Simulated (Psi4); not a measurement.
**AgF (SMILES [F][Ag]): wB97M-V/def2-TZVP (core potential)**

What is the vertical singlet–triplet gap of AgF at wB97M-V/def2-TZVP (core potential)? 

Program for the calculation: Psi4 1.11.

## (1) Starting point

AgF: 2 atoms, total charge 0, spin state singlet. SMILES: `[F][Ag]`. The coordinates come from a PBE0-D4/def2-TZVP relaxation.

Bond lengths: F1–Ag2 1.986 Å.

## (2) The energy at wB97M-V/def2-TZVP (core potential)

File job.in:

```
memory 1600 mb

molecule {
  F
  Ag 1 r2

  r2 = 1.986333
  symmetry c1
}

set puream true
set e_convergence 1e-09
set d_convergence 1e-08
set scf_type pk
set dft_radial_points 99
set dft_spherical_points 590

e, wfn = energy("wb97m-v/def2-TZVP", return_wfn=True)
```

Launch:

```
$ psi4 job.in job.out -n 1
```

job.out:

```text
[...]
    !!!  WARNING: ECP capability is in beta. Please check occupations closely.  !!!
[...]
  Running in c1 symmetry.
[...]
  Nuclear repulsion =   45.555958152318873
[...]
  Multiplicity = 1
[...]
  Nalpha       = 14
  Nbeta        = 14
[...]
    Number of basis functions: 71
[...]
   @RKS iter   1:  -246.61362918418823   -5.15733e-01   8.88696e-03 ADIIS/DIIS
[...]
   @RKS iter  13:  -246.77248858410269   -1.08002e-12   2.39714e-09 DIIS
[...]
    Orbital Energies [Eh]
    ---------------------
    Doubly Occupied:
       1A    -24.762558     2A     -3.897483     3A     -2.485465
       4A     -2.484428     5A     -2.484428     6A     -1.150233
       7A     -0.501313     8A     -0.480555     9A     -0.480555
      10A     -0.465405    11A     -0.465405    12A     -0.384755
      13A     -0.384755    14A     -0.379270
[...]
  @RKS Final Energy:  -246.77248858410269
   => Energetics <=
    Nuclear Repulsion Energy =             45.5559581523188726
    One-Electron Energy =                -492.5175206506725090
    Two-Electron Energy =                 217.4568948518220566
    DFT Exchange-Correlation Energy =     -17.3806783654693859
    Empirical Dispersion Energy =           0.0000000000000000
    VV10 Nonlocal Energy =                  0.1128574278982999
    Total Energy =                       -246.7724885841026889
[...]
 Multipole Moments:
 ------------------------------------------------------------------------------------
     Multipole            Electronic (a.u.)      Nuclear  (a.u.)        Total (a.u.)
 ------------------------------------------------------------------------------------
 L = 1.  Multiply by 2.5417464519 to convert [e a0] to [Debye]
 Dipole X            :          0.0000000            0.0000000            0.0000000
 Dipole Y            :          0.0000000            0.0000000            0.0000000
 Dipole Z            :         20.3145336          -17.9231728            2.3913608
 Magnitude           :                                                    2.3913608
[...]
```

Run time: 22 s. Hardware: 1 thread of AMD EPYC 7R43 (Zen 3), shared host; peak memory 0.75 GiB.

## (3) The triplet, same level

File run.py:

```python
import psi4

psi4.set_memory('1600 MB')
psi4.set_num_threads(1)
psi4.set_output_file('psi4.out', False)

geom = psi4.geometry("""
0 3
F      0.860000    -0.334300     0.425600
Ag    -0.830500     0.274100    -0.421500
symmetry c1
""")

options = {'basis': 'def2-TZVP', 'reference': 'uks', 'puream': True, 'e_convergence': 1e-09, 'd_convergence': 1e-08, 'scf_type': 'pk', 'dft_radial_points': 99, 'dft_spherical_points': 590, 'maxiter': 100}
psi4.set_options(options)

result, w = psi4.energy("wb97m-v", return_wfn=True)
print(f'total energy {result:.8f} hartree = {result * 27.211386:.5f} eV')
```

Launch:

```
$ python run.py
```

psi4.out:

```text
[...]
    !!!  WARNING: ECP capability is in beta. Please check occupations closely.  !!!
[...]
  Running in c1 symmetry.
[...]
  Nuclear repulsion =   45.555955651914481
[...]
  Multiplicity = 3
[...]
  Nalpha       = 15
  Nbeta        = 13
[...]
    Number of basis functions: 71
[...]
   @UKS iter   1:  -246.50121756796560   -3.99582e-01   9.05401e-03 DIIS/ADIIS
[...]
   @UKS iter  15:  -246.66329208238031   -1.22498e-11   6.91156e-09 DIIS
[...]
   @S^2 Observed:                2.005033128E+00
[...]
    Orbital Energies [Eh]
    ---------------------
    Alpha Occupied:
       1A    -24.885266     2A     -3.990131     3A     -2.593347
       4A     -2.565168     5A     -2.565168     6A     -1.272433
       7A     -0.622115     8A     -0.562715     9A     -0.562715
      10A     -0.534219    11A     -0.534219    12A     -0.495480
      13A     -0.487299    14A     -0.487299    15A     -0.285708
    Alpha Virtual:
      16A      0.027760    17A      0.027760    18A      0.066234
      19A      0.119858    20A      0.221307    21A      0.221307
      22A      0.286531    23A      0.453185    24A      0.453185
      25A      0.480431    26A      0.480431    27A      0.508686
[...]
  @UKS Final Energy:  -246.66329208238031
   => Energetics <=
    Nuclear Repulsion Energy =             45.5559556519144806
    One-Electron Energy =                -490.2512317258187977
    Two-Electron Energy =                 215.1730088506122911
    DFT Exchange-Correlation Energy =     -17.2535245812994127
    Empirical Dispersion Energy =           0.0000000000000000
    VV10 Nonlocal Energy =                  0.1124997222111530
    Total Energy =                       -246.6632920823803090
[...]
 Multipole Moments:
 ------------------------------------------------------------------------------------
     Multipole            Electronic (a.u.)      Nuclear  (a.u.)        Total (a.u.)
 ------------------------------------------------------------------------------------
 L = 1.  Multiply by 2.5417464519 to convert [e a0] to [Debye]
 Dipole X            :         -0.0000001           -0.0000000           -0.0000001
 Dipole Y            :          0.0000000           -0.0000000            0.0000000
 Dipole Z            :        -18.4859348           17.9231738           -0.5627610
 Magnitude           :                                                    0.5627610
[...]
```

On the terminal:

```text
total energy -246.66329208 hartree = -6712.05005 eV
```

It took 33 s on 1 thread of AMD EPYC 7R43 (Zen 3), shared host; peak memory 0.75 GiB.

## (4) What came out

Level: wB97M-V/def2-TZVP (core potential).

| quantity | value |
| --- | --- |
| singlet: total energy | -246.77249 Eh |
| singlet: dipole moment | 6.08 D |
| singlet: HOMO energy | -10.32 eV |
| singlet: LUMO energy | -1.52 eV |
| singlet: HOMO–LUMO gap | 8.80 eV |
| triplet: total energy | -246.66329 Eh |
| triplet: dipole moment | 1.43 D |
| triplet: HOMO energy (highest over α and β) | -7.77 eV |
| triplet: LUMO energy (lowest over α and β) | -4.22 eV |
| triplet: ⟨S²⟩ | 2.005 |
| vertical energy of the triplet above the singlet | 2.971 eV |

In words: At this shape the triplet lies 2.97 eV (69 kcal/mol) above the singlet.
